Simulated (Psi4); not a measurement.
# C2HCl2Si (SMILES C#C[Si](Cl)Cl): a chain of runs, part 3 of 3

Psi4 1.11. The steps go on from the part before.

## 6. The singlet anion: a geometry optimisation at PBE0/def2-SVPD (density fitting) (run 5)

Contents of job.py:

```python
import psi4

psi4.set_memory(1600000000)
psi4.set_num_threads(1)
psi4.core.set_output_file('psi4.out', False)

molecule = psi4.geometry("""
-1 1
C      1.343793     0.489008     1.125227
C      0.537597     0.095168     0.301287
Si    -0.490309    -0.588586    -1.025246
Cl    -1.928159    -1.841435    -0.220436
Cl    -1.415830     0.949515    -2.055995
H      2.040215     0.846247     1.862830
units angstrom
symmetry c1
""")

psi4.set_options({
    'basis': 'def2-SVPD',
    'geom_maxiter': 50,
})

energy_value, wavefunction = psi4.optimize("PBE0", return_wfn=True)
print(f'total energy {energy_value:.8f} hartree = {energy_value * 27.211386:.5f} eV')
print(molecule.to_string(dtype='xyz', units='Angstrom'))
```

The run is started by

```
python job.py
```

psi4.out:

```text
gradient() will perform analytic gradient computation.

   => Loading Basis Set <=

    Name: DEF2-SVPD
    Role: ORBITAL
    Keyword: BASIS

         ---------------------------------------------------------
                                   SCF
                              RKS Reference
                        1 Threads,   1525 MiB Core
         ---------------------------------------------------------

  ==> Geometry <==

    Molecular point group: c1
    Full point group: C1

    Geometry (in Angstrom), charge = -1, multiplicity = 1:

       Center              X                  Y                   Z               Mass
    ------------   -----------------  -----------------  -----------------  -----------------
         C            2.206287457746     0.812734570791     1.851634849520    12.000000000000
         C            1.400091457746     0.418894570791     1.027694849520    12.000000000000
         SI           0.372185457746    -0.264859429209    -0.298838150480    27.976926534650
         CL          -1.065664542254    -1.517708429209     0.505971849520    34.968852682000
         CL          -0.553335542254     1.273241570791    -1.329587150480    34.968852682000
         H            2.902709457746     1.169973570791     2.589237849520     1.007825032230

  Running in c1 symmetry.

  Rotational constants: A =      0.07998  B =      0.07346  C =      0.04032 [cm^-1]
  Rotational constants: A =   2397.63264  B =   2202.24742  C =   1208.79300 [MHz]
  Nuclear repulsion =  290.835083902833162

  Charge       = -1
  Multiplicity = 1
  Electrons    = 62
  Nalpha       = 31
  Nbeta        = 31

  ==> Algorithm <==

  SCF Algorithm Type is DF.
  DIIS enabled.
  MOM disabled.
  Fractional occupation disabled.
  Guess Type is SAD.
  Energy threshold   = 1.00e-08
  Density threshold  = 1.00e-08
  Integral threshold = 1.00e-12

  ==> Primary Basis <==

  Basis Set: DEF2-SVPD
    Blend: DEF2-SVPD
    Number of shells: 52
    Number of basis functions: 126
    Number of Cartesian functions: 136
    Spherical Harmonics?: true
    Max angular momentum: 2

  ==> DFT Potential <==

   => LibXC <=

    Version 7.1.2

   => Composite Functional: PBE0 <=

    PBE0 Hyb-GGA Exchange-Correlation Functional

    Deriv               =              1
    GGA                 =           TRUE
    Meta                =          FALSE

    Exchange Hybrid     =           TRUE
    MP2 Hybrid          =          FALSE

   => Exchange Functionals <=

    0.7500   Perdew, Burke & Ernzerhof

   => Exact (HF) Exchange <=

    0.2500               HF

   => Correlation Functionals <=

    1.0000   Perdew, Burke & Ernzerhof

   => LibXC Density Thresholds  <==

    XC_HYB_GGA_XC_PBEH:  1.00E-15

   => Molecular Quadrature <=

    Radial Scheme          =       TREUTLER
    Pruning Scheme         =           NONE
    Nuclear Scheme         =       TREUTLER

    Blocking Scheme        =         OCTREE
    BS radius alpha        =              1
    Pruning alpha          =              1
    Radial Points          =             75
    Spherical Points       =            302
    Total Points           =         130106
    Total Blocks           =           1054
    Max Points             =            255
    Max Functions          =            119
    Weights Tolerance      =       1.00E-15

   => Loading Basis Set <=

    Name: (DEF2-SVPD AUX)
    Role: JKFIT
    Keyword: DF_BASIS_SCF

  ==> Integral Setup <==

  DFHelper Memory: AOs need 0.069 GiB; user supplied 0.744 GiB.
  SCF_SUBTYPE=INCORE selected. In-core MEM_DF algorithm will be used.
  Using in-core AOs.

  ==> MemDFJK: Density-Fitted J/K Matrices <==

    J tasked:                   Yes
    K tasked:                   Yes
    wK tasked:                   No
    Memory [MiB]:               762
    Algorithm:                 Core
    Schwarz Cutoff:           1E-12
    Mask sparsity (%):       3.1620
    Fitting Condition:        1E-10

   => Auxiliary Basis Set <=

  Basis Set: (DEF2-SVPD AUX)
    Blend: DEF2-UNIVERSAL-JKFIT
    Number of shells: 170
    Number of basis functions: 552
    Number of Cartesian functions: 663
    Spherical Harmonics?: true
    Max angular momentum: 4

  Cached 100.0% of DFT collocation blocks in 0.373 [GiB].

  Minimum eigenvalue in the overlap matrix is 4.4196971283E-05.
  Reciprocal condition number of the overlap matrix is 5.8844742664E-06.
    Using symmetric orthogonalization.

  ==> Pre-Iterations <==

  SCF Guess: Superposition of Atomic Densities via on-the-fly atomic UHF (no occupation information).

   -------------------------
    Irrep   Nso     Nmo
   -------------------------
     A        126     126
   -------------------------
    Total     126     126
   -------------------------

  ==> Iterations <==

                           Total Energy        Delta E     RMS |[F,P]|

   @DF-RKS iter SAD: -1285.34051034583058   -1.28534e+03   0.00000e+00
[... 4 lines left out ...]
   @DF-RKS iter   5: -1285.82172384366390   -3.35866e-03   3.22898e-04 DIIS/ADIIS
[... 4 lines left out ...]
   @DF-RKS iter  10: -1285.82268672471287   -8.02697e-09   2.43528e-07 DIIS
[... 30 lines left out ...]
    Final Occupation by Irrep:
[... 12 lines left out ...]
    DFT Exchange-Correlation Energy =     -66.7019261689743246
[... 18 lines left out ...]
 Dipole Y            :         -0.9072738            1.3148333            0.4075595
[... 132 lines left out ...]
	   Step    Total Energy     Delta E     Max Force     RMS Force      Max Disp      RMS Disp   ~
[... 145 lines left out ...]
   @DF-RKS iter   1: -1285.83934838190135   -2.71963e-02   8.74366e-04 DIIS/ADIIS
[... 4 lines left out ...]
   @DF-RKS iter   6: -1285.84903995137711   -1.04863e-06   3.92967e-06 DIIS
[... 4 lines left out ...]
  Energy and wave function converged.
[... 18 lines left out ...]
    Two-Electron Energy =                 856.9106316204757832
[... 18 lines left out ...]
 Dipole X            :         -4.0327743            4.1190241            0.0862498
[... 97 lines left out ...]
	Measures of convergence in internal coordinates in au.
[... 118 lines left out ...]
   @DF-RKS iter   0: -1285.81407997284305   -1.28581e+03   2.05439e-03
[... 4 lines left out ...]
   @DF-RKS iter   5: -1285.85390888651773   -2.28525e-06   2.98368e-06 DIIS
[... 4 lines left out ...]
   @DF-RKS iter  10: -1285.85390901174810   -1.13687e-12   2.42004e-09 DIIS
[... 18 lines left out ...]
    One-Electron Energy =               -2357.0707859424310300
[... 4 lines left out ...]
    Total Energy =                      -1285.8539090117481010
[... 110 lines left out ...]
	                                 ==> Convergence Check <==
[... 118 lines left out ...]
                           Total Energy        Delta E     RMS |[F,P]|
[... 5 lines left out ...]
   @DF-RKS iter   4: -1285.85460036885070   -1.15884e-05   3.37028e-06 DIIS
[... 4 lines left out ...]
   @DF-RKS iter   9: -1285.85460048721052   -2.04636e-12   5.83661e-09 DIIS
[... 18 lines left out ...]
    One-Electron Energy =               -2350.2919653218064013
[... 4 lines left out ...]
    Total Energy =                      -1285.8546004872105186
[... 110 lines left out ...]
	                                 ==> Convergence Check <==
[... 112 lines left out ...]
                           Total Energy        Delta E     RMS |[F,P]|
[... 5 lines left out ...]
   @DF-RKS iter   4: -1285.85465807456876   -2.87907e-08   1.01857e-06 DIIS
[... 4 lines left out ...]
  Energy and wave function converged.
[... 18 lines left out ...]
    Two-Electron Energy =                 847.1804229693946127
[... 18 lines left out ...]
 Dipole X            :         -3.8106724            4.1511502            0.3404778
[... 97 lines left out ...]
	Measures of convergence in internal coordinates in au.
[... 112 lines left out ...]
   @DF-RKS iter   0: -1285.85477615984860   -1.28585e+03   8.03490e-05
[... 4 lines left out ...]
   @DF-RKS iter   5: -1285.85466972834411   -1.12791e-08   1.13128e-07 DIIS
[... 15 lines left out ...]
  @DF-RKS Final Energy: -1285.85466972848735
[... 7 lines left out ...]
    Empirical Dispersion Energy =           0.0000000000000000
[... 18 lines left out ...]
 Dipole Z            :         -2.4561818            2.9254674            0.4692856
[... 102 lines left out ...]
	  Convergence Criteria     1.00e-06 *    3.00e-04 *             o    1.20e-03 *             o
[... 96 lines left out ...]
   @DF-RKS iter   2: -1285.85467112613128    6.00216e-08   4.86170e-06 DIIS
[... 4 lines left out ...]
   @DF-RKS iter   7: -1285.85467138545505   -1.81899e-12   3.54847e-09 DIIS
[... 18 lines left out ...]
    One-Electron Energy =               -2348.6616474059319444
[... 4 lines left out ...]
    Total Energy =                      -1285.8546713854550489
[... 110 lines left out ...]
	                                 ==> Convergence Check <==
[... 101 lines left out ...]
                           Total Energy        Delta E     RMS |[F,P]|
[... 5 lines left out ...]
   @DF-RKS iter   4: -1285.85467157472817   -4.93742e-09   1.45365e-07 DIIS
[... 30 lines left out ...]
    Final Occupation by Irrep:
[... 4 lines left out ...]

  @DF-RKS Final Energy: -1285.85467157492667

   => Energetics <=

    Nuclear Repulsion Energy =            282.4342377144449188
    One-Electron Energy =               -2348.6297434424950552
    Two-Electron Energy =                 846.9787273134145380
    DFT Exchange-Correlation Energy =     -66.6378931602910427
    Empirical Dispersion Energy =           0.0000000000000000
    VV10 Nonlocal Energy =                  0.0000000000000000
    Total Energy =                      -1285.8546715749266696

Computation Completed

Properties will be evaluated at   0.000000,   0.000000,   0.000000 [a0]

Properties computed using the SCF density matrix

 Multipole Moments:

 ------------------------------------------------------------------------------------
     Multipole            Electronic (a.u.)      Nuclear  (a.u.)        Total (a.u.)
 ------------------------------------------------------------------------------------

 L = 1.  Multiply by 2.5417464519 to convert [e a0] to [Debye]
 Dipole X            :         -3.7928635            4.1472013            0.3543378
 Dipole Y            :         -0.9175694            1.1624334            0.2448640
 Dipole Z            :         -2.4538806            2.9250510            0.4711704
 Magnitude           :                                                    0.6383692

 ------------------------------------------------------------------------------------

	total time  =          4 seconds =       0.07 minutes

         ------------------------------------------------------------
                                   SCF GRAD
         ------------------------------------------------------------

  ==> Geometry <==

    Molecular point group: c1
    Full point group: C1

    Geometry (in Angstrom), charge = -1, multiplicity = 1:

       Center              X                  Y                   Z               Mass
    ------------   -----------------  -----------------  -----------------  -----------------
         C            2.121321396566     0.795815923943     1.802273063377    12.000000000000
         C            1.375808223837     0.361732314232     0.934025476028    12.000000000000
         SI           0.520771239781    -0.458523770695    -0.551844485187    27.976926534650
         CL          -1.104493399799    -1.429154117765     0.632816047353    34.968852682000
         CL          -0.591648555622     1.364544416875    -1.204511931558    34.968852682000
         H            2.755442578322     1.187541550378     2.574731941042     1.007825032230

  Nuclear repulsion =  282.434237714444919

   => Molecular Quadrature <=

    Radial Scheme          =       TREUTLER
    Pruning Scheme         =           NONE
    Nuclear Scheme         =       TREUTLER

    Blocking Scheme        =         OCTREE
    BS radius alpha        =              1
    Pruning alpha          =              1
    Radial Points          =             75
    Spherical Points       =            302
    Total Points           =         130237
    Total Blocks           =           1060
    Max Points             =            256
    Max Functions          =            122
    Weights Tolerance      =       1.00E-15

  -Total Gradient:
     Atom            X                  Y                   Z
    ------   -----------------  -----------------  -----------------
       1       -0.000087369861     0.000055011783     0.000071803687
       2        0.000107497363    -0.000062162045    -0.000071523123
       3        0.000031350703     0.000019509330     0.000038845683
       4        0.000012476790    -0.000003895898     0.000024863948
       5        0.000017036687     0.000020837930     0.000009122680
       6        0.000062629655    -0.000016850743    -0.000014316356

	total time  =          1 seconds =       0.02 minutes

    			-----------------------------------------

    			 OPTKING 3.0: for geometry optimizations

    			        with contributions from

    			-----------------------------------------

	                            ===> Fragment 1 <==

	 Z (Atomic Numbers)          Masses                          Geom
	       6.000000            12.000000          4.00871646  1.50387414  3.40580249
	       6.000000            12.000000          2.59990074  0.68357500  1.76505234
	      14.000000            27.976927          0.98411502 -0.86648435 -1.04283494
	      17.000000            34.968853         -2.08719003 -2.70070987  1.19584902
	      17.000000            34.968853         -1.11805373  2.57861523 -2.27619767
	       1.000000             1.007825          5.20703183  2.24412829  4.86553822

	 - Coordinate -           - BOHR/RAD -       - ANG/DEG -
	 R(1,2)           =         2.312945           1.223958
	 R(1,6)           =         2.028488           1.073430
	 R(2,3)           =         3.591334           1.900452
[... 9 lines of this table left out ...]
	 D(1,2,3,5)       =        -2.276664        -130.443235

	        --- Internal Coordinate Step in ANG or DEG, aJ/ANG or AJ/DEG ---
	-------------------------------------------------------------------------------
	           Coordinate      Previous         Force          Change          New
	           ----------      --------        ------          ------        ------
	               R(1,2)       1.22396        0.00004        0.00001       1.22397
	               R(1,6)       1.07343        0.00001        0.00000       1.07343
	               R(2,3)       1.90045        0.00033        0.00016       1.90061
[... 9 lines of this table left out ...]
	           D(1,2,3,5)    -130.44323       -0.00000       -0.00363    -130.44686
	-------------------------------------------------------------------------------

	                                 ==> Convergence Check <==

	Measures of convergence in internal coordinates in au.

	Criteria marked as inactive (o), active & met (*), and active & unmet ( ).

	----------------------------------------------------------------------------------------------
	   Step    Total Energy     Delta E     Max Force     RMS Force      Max Disp      RMS Disp
	----------------------------------------------------------------------------------------------
	  Convergence Criteria     1.00e-06 *    3.00e-04 *             o    1.20e-03 *             o
	----------------------------------------------------------------------------------------------
	     8   -1285.85467157   -1.89e-07 *    1.25e-04 *    4.58e-05 o    2.18e-03      7.68e-04 o  ~
	----------------------------------------------------------------------------------------------

Next Geometry in Ang
	Fragment 1 (Ang)

	    C   2.1222298414   0.7955502053   1.8021078085
	    C   1.3754348152   0.3621750427   0.9345882476
	   Si   0.5208206711  -0.4583545509  -0.5515804491
	   Cl  -1.1048452434  -1.4292195125   0.6322710342
	   Cl  -0.5920720661   1.3641604467  -1.2048698421
	    H   2.7556334648   1.1876446856   2.5749733120

    Final optimized geometry and variables:
    Molecular point group: c1
    Full point group: C1

    Geometry (in Angstrom), charge = -1, multiplicity = 1:

    C            2.121321396566     0.795815923943     1.802273063377
    C            1.375808223837     0.361732314232     0.934025476028
    SI           0.520771239781    -0.458523770695    -0.551844485187
    CL          -1.104493399799    -1.429154117765     0.632816047353
    CL          -0.591648555622     1.364544416875    -1.204511931558
    H            2.755442578322     1.187541550378     2.574731941042

[set-up sections that repeat, and orbital energies of the middle runs, are left out above]
```

On the terminal:

```text
Some dependencies such as QCElemental have not yet finished migration to pydantic v2. If issues are encountered please downgrade pydantic or upgrade QCElemental as appropriate
	Previous geometry is closer to target in internal coordinates, so using that one.

	Best geometry has RMS(Delta(q)) = 8.48e-07

	Previous geometry is closer to target in internal coordinates, so using that one.

	Best geometry has RMS(Delta(q)) = 2.09e-08

Optimizer: Optimization complete!
total energy -1285.85467157 hartree = -34989.88781 eV
6
-1 1 C2Cl2HSi
C                     2.121321396566     0.795815923943     1.802273063377
C                     1.375808223837     0.361732314232     0.934025476028
Si                    0.520771239781    -0.458523770695    -0.551844485187
Cl                   -1.104493399799    -1.429154117765     0.632816047353
Cl                   -0.591648555622     1.364544416875    -1.204511931558
H                     2.755442578322     1.187541550378     2.574731941042
```

Wall time 40 s (1 thread of AMD EPYC 9R45 (Zen 5), shared host); peak memory 0.78 GiB.

The path in brief:

```
step  energy from the first frame kept (eV)  largest force (eV/Å)
   0                                 0.0000                4.2373
   1                                -0.7171                1.8059
   2                                -0.8496                0.4681
   3                                -0.8684                0.1818
   4                                -0.8700                0.0819
   5                                -0.8703                0.0241
   6                                -0.8703                0.0097
   7                                -0.8704                0.0074
```

After the run. Bond lengths: C1–C2 1.224 Å, C2–Si3 1.900 Å, Si3–Cl4 2.233 Å, Si3–Cl5 2.233 Å, C1–H6 1.073 Å. Angles: C1–C2–Si3 169.0°, C2–Si3–Cl4 95.8°, C2–Si3–Cl5 95.8°, Cl4–Si3–Cl5 98.5°, C2–C1–H6 178.7°.

## 7. Outcome

The summary covers parts 1 to 3.

```
                                                                   quantity                      value
                            run 1, UPBE0/def2-SVPD: total energy at the end             -1285.76086 Eh
                                      run 1, UPBE0/def2-SVPD: dipole moment                     2.13 D
                 run 1, UPBE0/def2-SVPD: HOMO energy (highest over α and β)                   -6.89 eV
                  run 1, UPBE0/def2-SVPD: LUMO energy (lowest over α and β)                   -3.35 eV
                                               run 1, UPBE0/def2-SVPD: ⟨S²⟩                      0.753
                                        singlet cation, run 2: total energy             -1285.43451 Eh
                                         singlet cation, run 2: HOMO energy                  -14.25 eV
                                         singlet cation, run 2: LUMO energy                  -10.69 eV
                                       singlet cation, run 2: HOMO–LUMO gap                    3.55 eV
                                         singlet anion, run 4: total energy             -1285.82269 Eh
                                          singlet anion, run 4: HOMO energy                    0.04 eV
                                          singlet anion, run 4: LUMO energy                    3.86 eV
singlet anion, run 4: HOMO–LUMO gap (to an unbound level, set by the basis)                    3.82 eV
                              singlet anion, run 5: total energy at the end             -1285.85467 Eh
                                          singlet anion, run 5: HOMO energy                   -1.58 eV
                                          singlet anion, run 5: LUMO energy                    3.60 eV
singlet anion, run 5: HOMO–LUMO gap (to an unbound level, set by the basis)                    5.19 eV
                                                      singlet cation, run 3  no result (not converged)
     adiabatic electron affinity (to the singlet anion, no zero-point term)                   2.553 eV
```

What this shows: The adiabatic electron affinity (to the singlet anion, no zero-point term) is 2.55 eV (59 kcal/mol). The optimisation (run 1, UPBE0/def2-SVPD) took 4 steps and changed the energy by -0.022 eV. The HOMO (singlet anion, run 4) lies at positive energy, 0.04 eV; only total energies tell whether the electron is bound. The optimisation (singlet anion, run 5) took 8 steps and changed the energy by -0.870 eV. 1 of the 5 runs did not end normally.
